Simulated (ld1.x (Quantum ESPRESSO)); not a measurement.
# Holmium: generating and testing a PAW potential

Aim: build the potential from the settings below, then test how well it stands in for the atom: other configurations, scattering, ghost states and the plane-wave cutoff that it needs.

Program: ld1.x (Quantum ESPRESSO) 7.5. Reference atom: PBEsol, scalar-relativistic, spherical and spin-unpolarised. All values are calculated.

## Step 1: The design

The settings as typed:

```
element                 : holmium (Ho, Z = 67)
type                    : PAW
frozen core             : [Kr]
valence charge          : 31
reference configuration : 4d10 4f11 5s2 5p6 5d0 6s2 6p0
partial waves           : 5s (bound): rcut 2.10, rcutus 2.30 bohr; 6s (bound): rcut 2.10, rcutus 2.30 bohr; 5p (bound): rcut 2.00, rcutus 2.20 bohr; 6p (bound, empty): rcut 2.00, rcutus 2.20 bohr; 4d (bound): rcut 1.15, rcutus 1.25 bohr; 5d (bound, empty): rcut 1.15, rcutus 1.25 bohr; 4f (bound): rcut 1.00, rcutus 1.05 bohr; 4f channel at 3.3 Ry: rcut 1.00, rcutus 1.05 bohr
local potential         : all-electron potential smoothed inside 0.95 bohr (lloc = -1)
core correction         : not asked for
augmentation charge     : BESSEL, radius 0.95 bohr
```

The nodes and maxima of the atom's own shells, from an earlier all-electron run, set the scale for the radii.

All-electron outer shells of the reference configuration (PBEsol, scalar-relativistic, ld1.x):

| shell | level (eV) | outermost node (bohr) | outermost maximum (bohr) |
| --- | --- | --- | --- |
| 4s | -409.06 | 0.27 | 0.48 |
| 4p | -302.67 | 0.27 | 0.51 |
| 4d | -159.03 | 0.25 | 0.53 |
| 5s | -50.42 | 0.61 | 1.13 |
| 5p | -25.90 | 0.66 | 1.29 |
| 6s | -3.81 | 1.54 | 3.43 |
| 4f | -3.19 | – | 0.53 |
| 6p | -1.13 | 1.90 | 4.75 |
| 5d | -1.06 | 0.75 | 2.11 |

## Step 2: Generation

Ho.in reads:

```
 &input
   title='Ho', zed=67., rel=1, dft='PBESOL', iswitch=3,
   config='[Xe] 4f11 5d0 6s2 6p0',
   nld=4, rlderiv=2.50, eminld=-14.0, emaxld=5.0, deld=0.04
 /
 &inputp
   pseudotype=3, lpaw=.true., tm=.true., lloc=-1, rcloc=0.95,
   nlcc=.false.,
   which_augfun='BESSEL', rmatch_augfun=0.95,
   file_pseudopw='Ho.UPF', file_wfcaegen='ae.wfc', file_wfcncgen='nc.wfc', file_beta='beta', file_chi='chi', file_wfcusgen='us.wfc'
 /
8
5S  1  0   2.00   0.00  2.10  2.30  0.0
6S  2  0   2.00   0.00  2.10  2.30  0.0
5P  2  1   6.00   0.00  2.00  2.20  0.0
6P  3  1   0.00   0.00  2.00  2.20  0.0
4D  3  2  10.00   0.00  1.15  1.25  0.0
5D  4  2   0.00   0.00  1.15  1.25  0.0
4F  4  3  11.00   0.00  1.00  1.05  0.0
4F  4  3   0.00   3.30  1.00  1.05  0.0
 &test
   configts(1)='4d10 4f11 5s2 5p6 5d0 6s2 6p0'
 /
```

Run with:

```sh
$ ld1.x < Ho.in > Ho.out
```

What the program wrote to Ho.out (without the banner and most projector matrices):

```text
     Program LD1 v.7.5
     --------------------------- All-electron run ----------------------------

     Ho
     scalar relativistic calculation

     atomic number is 67.00
     dft =PBESOL   lsd =0 sic =0 latt =0  beta=0.20 tr2=1.0E-14
     Exchange-correlation= PBESOL
                           (   1   4  10   8   0   0   0)
     mesh =1265 r(mesh) =  99.01857 a.u. xmin = -7.00 dx = 0.01250
     1 Ry =  13.60569312 eV, c = 137.03599908

     n l     nl                  e(Ry)          e(Ha)          e(eV)
     1 0     1S 1( 2.00)     -4077.6071     -2038.8036    -55478.6712
     2 0     2S 1( 2.00)      -682.0641      -341.0320     -9279.9548
     2 1     2P 1( 6.00)      -604.2869      -302.1434     -8221.7421
     3 0     3S 1( 2.00)      -152.3181       -76.1590     -2072.3932
     3 1     3P 1( 6.00)      -128.5556       -64.2778     -1749.0882
     4 0     4S 1( 2.00)       -30.0656       -15.0328      -409.0635
     4 1     4P 1( 6.00)       -22.2458       -11.1229      -302.6697
     3 2     3D 1(10.00)       -98.4044       -49.2022     -1338.8605
     5 0     5S 1( 2.00)        -3.7056        -1.8528       -50.4178
     5 1     5P 1( 6.00)        -1.9033        -0.9517       -25.8962
     4 2     4D 1(10.00)       -11.6885        -5.8443      -159.0303
     4 3     4F 1(11.00)        -0.2342        -0.1171        -3.1868
     5 2     5D 1( 0.00)        -0.0778        -0.0389        -1.0587
     6 0     6S 1( 2.00)        -0.2797        -0.1399        -3.8059
     6 1     6P 1( 0.00)        -0.0828        -0.0414        -1.1269

     final scf error:  9.6E-15 reached in  30 iterations

     Etot =  -25224.498643 Ry,  -12612.249321 Ha, -343196.787715 eV

     Ekin =   27281.050654 Ry,   13640.525327 Ha,  371177.603276 eV
     Encl =  -61828.697018 Ry,  -30914.348509 Ha, -841222.277822 eV
     Eh   =    9855.420429 Ry,    4927.710215 Ha,  134089.825957 eV
     Exc  =    -532.272708 Ry,    -266.136354 Ha,   -7241.939126 eV

     normalization and overlap integrals

     s(1S/1S) =  1.000000  <r> =   0.0207  <r2> =    0.0006  r(max) =   0.0132
     s(2S/2S) =  1.000000  <r> =   0.0881  <r2> =    0.0092  r(max) =   0.0749
     s(2P/2P) =  1.000000  <r> =   0.0781  <r2> =    0.0074  r(max) =   0.0605
     s(3S/3S) =  1.000000  <r> =   0.2299  <r2> =    0.0604  r(max) =   0.2113
     s(3P/3P) =  1.000000  <r> =   0.2289  <r2> =    0.0607  r(max) =   0.2086
     s(4S/4S) =  1.000000  <r> =   0.5189  <r2> =    0.3040  r(max) =   0.4821
     s(4P/4P) =  1.000000  <r> =   0.5503  <r2> =    0.3446  r(max) =   0.5068
     s(3D/3D) =  1.000000  <r> =   0.2079  <r2> =    0.0507  r(max) =   0.1687
     s(5S/5S) =  1.000000  <r> =   1.2765  <r2> =    1.8369  r(max) =   1.1278
     s(5P/5P) =  1.000000  <r> =   1.5214  <r2> =    2.6431  r(max) =   1.2941
     s(4D/4D) =  1.000000  <r> =   0.5966  <r2> =    0.4134  r(max) =   0.5261
     s(4F/4F) =  1.000001  <r> =   0.8560  <r2> =    1.0308  r(max) =   0.5261
     s(5D/5D) =  1.000000  <r> =   3.5465  <r2> =   16.4025  r(max) =   2.1071
     s(6S/6S) =  1.000000  <r> =   4.0473  <r2> =   18.6789  r(max) =   3.4308
     s(6P/6P) =  1.000000  <r> =   5.8534  <r2> =   39.7455  r(max) =   4.7484

     ------------------------ End of All-electron run ------------------------

     --------------------- Generating PAW atomic setup --------------------

      Generating local potential from pseudized AE potential:
      Matching radius rcloc =   0.9500

      Local pseudo, rcloc= 0.947 Estimated cut-off energy=    27.71 Ry

      Computing core charge for PAW:

       r > 0.34 : true rho core
       r < 0.34 : rho core = a sin(br)/r    a= 157.44  b=   7.44

      Integrated core pseudo-charge :  16.24
      Wfc-us  5S rcutus= 2.329  Estimated cut-off energy=    10.47 Ry
      Wfc-us  6S rcutus= 2.329  Estimated cut-off energy=    21.32 Ry
      Wfc-us  5P rcutus= 2.215  Estimated cut-off energy=    17.10 Ry
      Wfc-us  6P rcutus= 2.215  Estimated cut-off energy=    30.48 Ry
      Wfc-us  4D rcutus= 1.246  Estimated cut-off energy=    81.22 Ry
      Wfc-us  5D rcutus= 1.246  Estimated cut-off energy=    66.75 Ry
      Wfc-us  4F rcutus= 1.046  Estimated cut-off energy=   143.80 Ry
      Wfc-us  4F rcutus= 1.046  Estimated cut-off energy=   215.74 Ry

     Required augmentation: BESSEL   radius:    0.950000
     Suggested rho cutoff for augmentation: 168.21 Ry

     Estimated PAW energy =-1454.436404 Ryd

     The PAW screened D coefficients
    12.49335    10.32903     0.00000     0.00000     0.00000     0.00000
     0.00000     0.00000
    10.32903     7.54479     0.00000     0.00000     0.00000     0.00000
     0.00000     0.00000
     0.00000     0.00000     2.96911     1.31845     0.00000     0.00000
     0.00000     0.00000
     0.00000     0.00000     1.31845     0.49064     0.00000     0.00000
     0.00000     0.00000
     0.00000     0.00000     0.00000     0.00000   -10.43225    -0.74593
     0.00000     0.00000
     0.00000     0.00000     0.00000     0.00000    -0.74593     0.15701
     0.00000     0.00000
     0.00000     0.00000     0.00000     0.00000     0.00000     0.00000
    -2.83438    -1.60764
     0.00000     0.00000     0.00000     0.00000     0.00000     0.00000
    -1.60764    -1.29324

     The PAW descreened D coefficients (US)
     4.10054    -9.82808     0.00000     0.00000     0.00000     0.00000
     0.00000     0.00000
    -9.82808    -7.47454     0.00000     0.00000     0.00000     0.00000
     0.00000     0.00000
     0.00000     0.00000     2.43019    -2.76877     0.00000     0.00000
     0.00000     0.00000
     0.00000     0.00000    -2.76877    -1.53431     0.00000     0.00000
     0.00000     0.00000
     0.00000     0.00000     0.00000     0.00000    22.17913     3.91427
     0.00000     0.00000
     0.00000     0.00000     0.00000     0.00000     3.91427     0.40906
     0.00000     0.00000
     0.00000     0.00000     0.00000     0.00000     0.00000     0.00000
    13.44830     8.11609
     0.00000     0.00000     0.00000     0.00000     0.00000     0.00000
     8.11609     4.57353

     ------------------- End of pseudopotential generation -------------------

     [... the all-electron block is printed once more ...]


     Computing logarithmic derivative in   2.49447

       Warning: n=4, l=2 expected 1 nodes, found 0
       Setting wfc to zero for this iteration
       (This warning will only be printed once per wavefunction)

       Zero norm: self consistency problem; state:  5 (l=  2, j=0.0)
     Computing logarithmic derivative in   2.49447
     Computing the partial wave expansion
     R is outside the sphere for l=    0 j= 0.00
     R is outside the sphere for l=    0 j= 0.00
     R is outside the sphere for l=    1 j= 0.00
     R is outside the sphere for l=    1 j= 0.00
     R is outside the sphere for l=    2 j= 0.00
     R is outside the sphere for l=    2 j= 0.00
     R is outside the sphere for l=    3 j= 0.00
     R is outside the sphere for l=    3 j= 0.00

     ---------------------- Testing the pseudopotential ----------------------

     Ho
     scalar relativistic calculation

     atomic number is 67.00   valence charge is 31.00
     dft = SLA  PW   PSX  PSC   lsd =0 sic =0 latt =0  beta=0.20 tr2=1.0E-14
     mesh =1265 r(mesh) =  99.01857 xmin = -7.00 dx = 0.01250

     n l     nl             e AE (Ry)        e PS (Ry)    De AE-PS (Ry)
     3 2     4D   1(10.00)      -11.68851      -11.68870        0.00018
     4 3     4F   1(11.00)       -0.23422       -0.23439        0.00016
     1 0     5S   1( 2.00)       -3.70564       -3.70579        0.00015
     2 1     5P   1( 6.00)       -1.90334       -1.90347        0.00014
     4 2     5D   1( 0.00)       -0.07781       -0.07781        0.00000
     2 0     6S   1( 2.00)       -0.27972       -0.27978        0.00005
     3 1     6P   1( 0.00)       -0.08283       -0.08286        0.00004

     eps = 3.0E-15  iter = 14

     Etot =  -25224.498643 Ry,  -12612.249321 Ha, -343196.787715 eV
     Etotps = -1454.436237 Ry,    -727.218118 Ha,  -19788.613103 eV

     Ekin =    1428.404846 Ry,     714.202423 Ha,   19434.437993 eV
     Encl =   -3246.319652 Ry,   -1623.159826 Ha,  -44168.428959 eV
     Ehrt =     895.751009 Ry,     447.875504 Ha,   12187.313339 eV
     Ecxc =    -532.272440 Ry,    -266.136220 Ha,   -7241.935476 eV

     ---------------------- End of pseudopotential test ----------------------
```

It took 3.4 s on 1 thread of Neoverse-V1, shared host. This counts the later configuration tests of the new file too.

All-electron and pseudo partial waves u(r) = r·R(r), from the program's wave files:

| r (bohr) | 6p AE | 6p PS |
| --- | --- | --- |
| 0.115 | -0.0359 | -0.0090 |
| 0.230 | -0.0311 | -0.0347 |
| 0.345 | 0.0737 | -0.0735 |
| 0.460 | 0.0966 | -0.1199 |
| 0.575 | 0.0473 | -0.1676 |
| 0.690 | -0.0260 | -0.2102 |
| 0.805 | -0.0930 | -0.2424 |
| 0.920 | -0.1411 | -0.2606 |
| 1.035 | -0.1682 | -0.2632 |
| 1.150 | -0.1763 | -0.2507 |
| 1.265 | -0.1692 | -0.2253 |
| 1.380 | -0.1506 | -0.1903 |
| 1.495 | -0.1237 | -0.1493 |
| 1.610 | -0.0914 | -0.1059 |
| 1.725 | -0.0557 | -0.0625 |
| 1.840 | -0.0183 | -0.0207 |
| 1.955 | 0.0195 | 0.0190 |
| 2.070 | 0.0570 | 0.0569 |
| 2.185 | 0.0934 | 0.0934 |
| 2.300 | 0.1285 | 0.1285 |
| 2.415 | 0.1618 | 0.1618 |
| 2.530 | 0.1933 | 0.1933 |
| 2.645 | 0.2229 | 0.2229 |
| 2.760 | 0.2505 | 0.2505 |
| 2.875 | 0.2762 | 0.2762 |
| 2.990 | 0.2999 | 0.2999 |

[end of part 1 of 2]
